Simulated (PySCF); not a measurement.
# I2NNb at other levels of theory

What do other methods print for I2NNb?

The runs use PySCF 2.14.0; each script names its method and basis.

4 further runs of the same task are left out: 4 that didn't finish. Runs told in other sessions of the task aren't counted.

**1. The system as given**

I2NNb: 4 atoms, charge 0, spin multiplicity 1.

Bond lengths: Nb1–N2 1.689 Å, Nb1–I3 2.749 Å, Nb1–I4 2.749 Å. Angles: N2–Nb1–I3 107.3°, N2–Nb1–I4 107.3°, I3–Nb1–I4 117.1°.

**2. The run that the others are compared with**

Contents of input.py:

```python
from pyscf import gto, scf

mol = gto.M(
    atom='Nb -0.3572 -0.6186 -0.6571; N -1.1691 -2.025 -0.1942; I 2.2282 -0.8315 0.2524; I -1.8342 1.5138 0.2524',
    basis='sbkjc',
    ecp={'Nb': 'sbkjc', 'N': 'sbkjc', 'I': 'sbkjc'},
    charge=0,
    spin=0,
    symmetry=True,
    verbose=3,
)
mf = scf.RHF(mol)
mf.level_shift = 0.3
mf.kernel()
mf.dip_moment()
print('orbital energies (hartree):', mf.mo_energy[..., max(0, mol.nelec[1]-3):mol.nelec[0]+3].round(4))
```

Command:

```bash
> OMP_NUM_THREADS=1 python input.py
```

The program printed:

```text
converged SCF energy = -88.3356803226606
Dipole moment(X, Y, Z, Debye):  0.37840,  0.65762, -4.88573
orbital energies (hartree): [-0.3815 -0.3804 -0.3663 -0.0528 -0.0308  0.0005]
```

It took 1.8 s on 1 thread of Arm Neoverse N1, shared host; peak memory 0.11 GiB.

It gives: E(SCF) = -88.335680 Eh, μ = 4.94 D.

**3. MP2**

Variant 1 changes step after the SCF: none → mp2.

Edit input.py of step 2 so:

```diff
@@ -1,2 +1,2 @@
-from pyscf import gto, scf
+from pyscf import gto, scf, mp
 
@@ -14,2 +14,3 @@
 mf.kernel()
+mp.MP2(mf).kernel()
 mf.dip_moment()
```

Command:

```bash
> OMP_NUM_THREADS=1 python input.py
```

The program printed:

```text
converged SCF energy = -88.3356803226606
E(RMP2) = -88.8254789660701  E_corr = -0.489798643409553
E(SCS-RMP2) = -88.7890870858665  E_corr = -0.453406763205941
Dipole moment(X, Y, Z, Debye):  0.37840,  0.65762, -4.88573
orbital energies (hartree): [-0.3815 -0.3804 -0.3663 -0.0528 -0.0308  0.0005]
```

Run time: 2 s. Hardware: 1 thread of Arm Neoverse N1, shared host; peak memory 0.14 GiB.

Outcome: E(SCF) = -88.335680 Eh (no change), E(MP2) − E(SCF) = -0.48980 Eh, μ = 4.94 D (of the SCF density).

**4. Stability test**

Variant 2 changes step after the SCF: none → stability; point-group symmetry: on → off.

Edit input.py of step 2 so:

```diff
@@ -8,3 +8,2 @@
     spin=0,
-    symmetry=True,
     verbose=3,
@@ -14,2 +13,3 @@
 mf.kernel()
+mf.stability(internal=True, external=True)
 mf.dip_moment()
```

Command:

```bash
> OMP_NUM_THREADS=1 python input.py
```

The program printed:

```text
converged SCF energy = -88.3356803226606
<class 'pyscf.scf.hf.RHF'> wavefunction is stable in the internal stability analysis
<class 'pyscf.scf.hf.RHF'> wavefunction is stable in the real -> complex stability analysis
<class 'pyscf.scf.hf.RHF'> wavefunction has an RHF/RKS -> UHF/UKS instability
Dipole moment(X, Y, Z, Debye):  0.37840,  0.65762, -4.88573
orbital energies (hartree): [-0.3815 -0.3804 -0.3663 -0.0528 -0.0308  0.0005]
```

Run time: 3.6 s. Hardware: 1 thread of Arm Neoverse N1, shared host.

Outcome: E(SCF) = -88.335680 Eh (no change), μ = 4.94 D, internal stable; real -> complex stable; RHF/RKS -> UHF/UKS unstable.

**5. Comparison**

```csv
run,E(SCF) (hartree),from base (eV),SCF dipole (D),after the SCF
base,-88.335680,0,4.94,n/a
MP2,-88.335680,0.0000,4.94,MP2 correlation -13.328 eV
stability test,-88.335680,0.0000,4.94,unstable: RHF/RKS -> UHF/UKS
```

Wall time on 1 thread of Arm Neoverse N1, shared host, start-up included: base 1.8 s; MP2 2 s; stability test 3.6 s.

In words: Total energies from different bases, Hamiltonians or methods carry different errors, so properties are taken as differences within one set-up.
